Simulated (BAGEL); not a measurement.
**Al2H4Cl2 (SMILES [AlH2-]1[Cl+][AlH2-][Cl+]1) at HF/def2-SVP (density fitting with qzvpp-jkfit)**

What is the energy change on altering one bond length of Al2H4Cl2 at HF/def2-SVP (density fitting with qzvpp-jkfit)? 

The results are computed with BAGEL 1.2.2.

1 further run of the same task is left out (set aside as unsound or not needed).

### Step 1. The molecule

Al2H4Cl2 has 8 atoms, charge 0, and is taken as a singlet. As SMILES, `[AlH2-]1[Cl+][AlH2-][Cl+]1`. The coordinates come from a PBE0-D4/def2-TZVP relaxation.

Bond lengths: Al1–Cl2 2.300 Å, Cl2–Al3 2.300 Å, Al1–Cl4 2.300 Å, Al3–Cl4 2.300 Å, Al1–H5 1.573 Å, Al1–H6 1.573 Å, Al3–H7 1.573 Å, Al3–H8 1.573 Å. Some angles: Al1–Cl2–Al3 89.2°, Cl2–Al1–Cl4 90.8°, Cl2–Al3–Cl4 90.8°, Al1–Cl4–Al3 89.2°, Cl2–Al1–H5 108.1°, Cl2–Al1–H6 108.1°, Cl4–Al1–H5 108.1°, Cl4–Al1–H6 108.2°, Cl2–Al3–H7 108.1°, Cl2–Al3–H8 108.2°.

### Step 2. A single-point energy at HF/def2-SVP (density fitting with qzvpp-jkfit)

Contents of hf.json:

```json
{ "bagel": [

{
  "title": "molecule",
  "basis": "svp",
  "df_basis": "qzvpp-jkfit",
  "angstrom": "true",
  "geometry": [
    { "atom": "Al", "xyz": [      -0.642700,       1.470000,      -0.183400 ] },
    { "atom": "Cl", "xyz": [       1.320400,       0.665200,       0.704600 ] },
    { "atom": "Al", "xyz": [       0.642800,      -1.470000,       0.183200 ] },
    { "atom": "Cl", "xyz": [      -1.325100,      -0.666000,      -0.694700 ] },
    { "atom": "H", "xyz": [      -0.304000,       2.211100,      -1.528700 ] },
    { "atom": "H", "xyz": [      -1.534500,       1.999500,       0.999000 ] },
    { "atom": "H", "xyz": [       1.532800,      -1.989800,      -1.005000 ] },
    { "atom": "H", "xyz": [       0.310400,      -2.220000,       1.525100 ] }
  ]
},

{
  "title": "hf"
},

{
  "title": "print",
  "file": "orbitals.molden",
  "orbitals": "true"
}

]}
```

The run is started by

```
BAGEL_NUM_THREADS=1 BAGEL hf.json > hf.out
```

Standard output:

```text
* using 1 threads per process

  ===============================================================
  ===============================================================

  *** Geometry ***

  { "atom" : "Al", "xyz" : [     -1.214527,      2.777897,     -0.346576 ] },
  { "atom" : "Cl", "xyz" : [      2.495194,      1.257046,      1.331501 ] },
  { "atom" : "Al", "xyz" : [      1.214716,     -2.777897,      0.346198 ] },
  { "atom" : "Cl", "xyz" : [     -2.504076,     -1.258558,     -1.312793 ] },
  { "atom" : "H", "xyz" : [     -0.574477,      4.178373,     -2.888824 ] },
  { "atom" : "H", "xyz" : [     -2.899785,      3.778507,      1.887836 ] },
  { "atom" : "H", "xyz" : [      2.896572,     -3.760177,     -1.899175 ] },
  { "atom" : "H", "xyz" : [      0.586571,     -4.195192,      2.882021 ] },

  Number of auxiliary basis functions:      584

  Since a DF basis is specified, we compute 2- and 3-index integrals:
    o Being stored without compression. Storage requirement is 0.040 GB

  Number of basis functions:       92
  Number of electrons      :       64

    * METHOD: MOLECULE                             0.25

  *** RHF ***

  === Nuclear Repulsion ===
   325.4002577523

      * DIIS with orbital gradients will be used.

  === RHF iteration (svp) ===
      0      -1404.83352291          0.00587697           0.14
      1      -1404.87417002          0.00172267           0.12
      2      -1404.87768583          0.00057690           0.11
      3      -1404.87807260          0.00004676           0.13
      4      -1404.87807667          0.00001288           0.12
      5      -1404.87807696          0.00000362           0.10
      6      -1404.87807698          0.00000078           0.11
      7      -1404.87807698          0.00000010           0.11
      8      -1404.87807698          0.00000003           0.12
      9      -1404.87807698          0.00000001           0.12
    * SCF iteration converged.

    * Permanent dipole moment:
           (    0.000534,     0.000198,    -0.000737) a.u.

    * METHOD: HF                                   1.40

    * METHOD: PRINT                                0.01

  ===============================================================
```

Run time: 2.5 s. Hardware: 1 thread of Intel Xeon 6975P-C (Granite Rapids), shared host; peak memory 0.17 GiB.

### Step 3. The distorted shape at the same level

Contents of input.json:

```json
{ "bagel" : [

{
  "title" : "molecule",
  "basis" : "svp",
  "df_basis" : "qzvpp-jkfit",
  "angstrom" : true,
  "geometry" : [
    { "atom" : "Al", "xyz" : [      -0.476499,       1.845003,      -0.854356 ] },
    { "atom" : "Cl", "xyz" : [       1.486601,       1.040203,       0.033644 ] },
    { "atom" : "Al", "xyz" : [       0.809001,      -1.094997,      -0.487756 ] },
    { "atom" : "Cl", "xyz" : [      -1.158899,      -0.290997,      -1.365656 ] },
    { "atom" : "H", "xyz" : [      -0.137799,       2.586103,      -2.199656 ] },
    { "atom" : "H", "xyz" : [      -1.368299,       2.374503,       0.328044 ] },
    { "atom" : "H", "xyz" : [       1.699001,      -1.614797,      -1.675956 ] },
    { "atom" : "H", "xyz" : [       0.310400,      -2.220000,       1.525100 ] }
  ]
},

{
  "title" : "hf"
},

{
  "title" : "print",
  "file" : "orbitals.molden",
  "orbitals" : true
}

]}
```

The run is started by

```
BAGEL_NUM_THREADS=1 BAGEL input.json > input.out
```

Standard output:

```text
* using 1 threads per process

  ===============================================================
  ===============================================================

  *** Geometry ***

  { "atom" : "Al", "xyz" : [     -0.900453,      3.486550,     -1.614499 ] },
  { "atom" : "Cl", "xyz" : [      2.809269,      1.965699,      0.063578 ] },
  { "atom" : "Al", "xyz" : [      1.528790,     -2.069244,     -0.921725 ] },
  { "atom" : "Cl", "xyz" : [     -2.190002,     -0.549905,     -2.580716 ] },
  { "atom" : "H", "xyz" : [     -0.260402,      4.887026,     -4.156747 ] },
  { "atom" : "H", "xyz" : [     -2.585710,      4.487160,      0.619913 ] },
  { "atom" : "H", "xyz" : [      3.210647,     -3.051524,     -3.167098 ] },
  { "atom" : "H", "xyz" : [      0.586571,     -4.195192,      2.882021 ] },

  Number of auxiliary basis functions:      584

  Since a DF basis is specified, we compute 2- and 3-index integrals:
    o Being stored without compression. Storage requirement is 0.040 GB

  Number of basis functions:       92
  Number of electrons      :       64

    * METHOD: MOLECULE                             0.29

  *** RHF ***

  === Nuclear Repulsion ===
   322.7612678521

      * DIIS with orbital gradients will be used.

  === RHF iteration (svp) ===
      0      -1404.75249583          0.00618088           0.12
      1      -1404.79829139          0.00188290           0.11
      2      -1404.80248981          0.00063989           0.11
      3      -1404.80300864          0.00006364           0.12
      4      -1404.80301746          0.00001608           0.10
      5      -1404.80301804          0.00000439           0.11
      6      -1404.80301807          0.00000099           0.10
      7      -1404.80301807          0.00000018           0.11
      8      -1404.80301807          0.00000005           0.12
      9      -1404.80301807          0.00000001           0.12
     10      -1404.80301807          0.00000000           0.12
    * SCF iteration converged.

    * Permanent dipole moment:
           (   -0.110173,    -0.416211,     0.604693) a.u.

    * METHOD: HF                                   1.48

    * METHOD: PRINT                                0.01

  ===============================================================
```

Wall time 2.8 s (1 thread of Intel Xeon 6975P-C (Granite Rapids), shared host); peak memory 0.17 GiB.

### Step 4. Summary of results

Level: HF/def2-SVP (density fitting with qzvpp-jkfit).

| quantity | value |
| --- | --- |
| first shape: total energy | -1404.87808 Eh |
| first shape: dipole moment | 0.00 D |
| first shape: HOMO energy | -11.60 eV |
| first shape: LUMO energy | 2.16 eV |
| first shape: HOMO–LUMO gap | 13.75 eV |
| distorted shape: total energy | -1404.80302 Eh |
| distorted shape: dipole moment | 1.89 D |
| distorted shape: HOMO energy | -9.79 eV |
| distorted shape: LUMO energy | 1.91 eV |
| distorted shape: HOMO–LUMO gap | 11.71 eV |
| energy change with the Al3–H8 bond stretched from 1.573 to 2.359 Å | 2.042 eV |

What this shows: With the Al3–H8 bond stretched from 1.573 to 2.359 Å the energy rises by 2.04 eV (197 kJ/mol). The first shape isn't relaxed at this level, so the change isn't measured from a minimum.
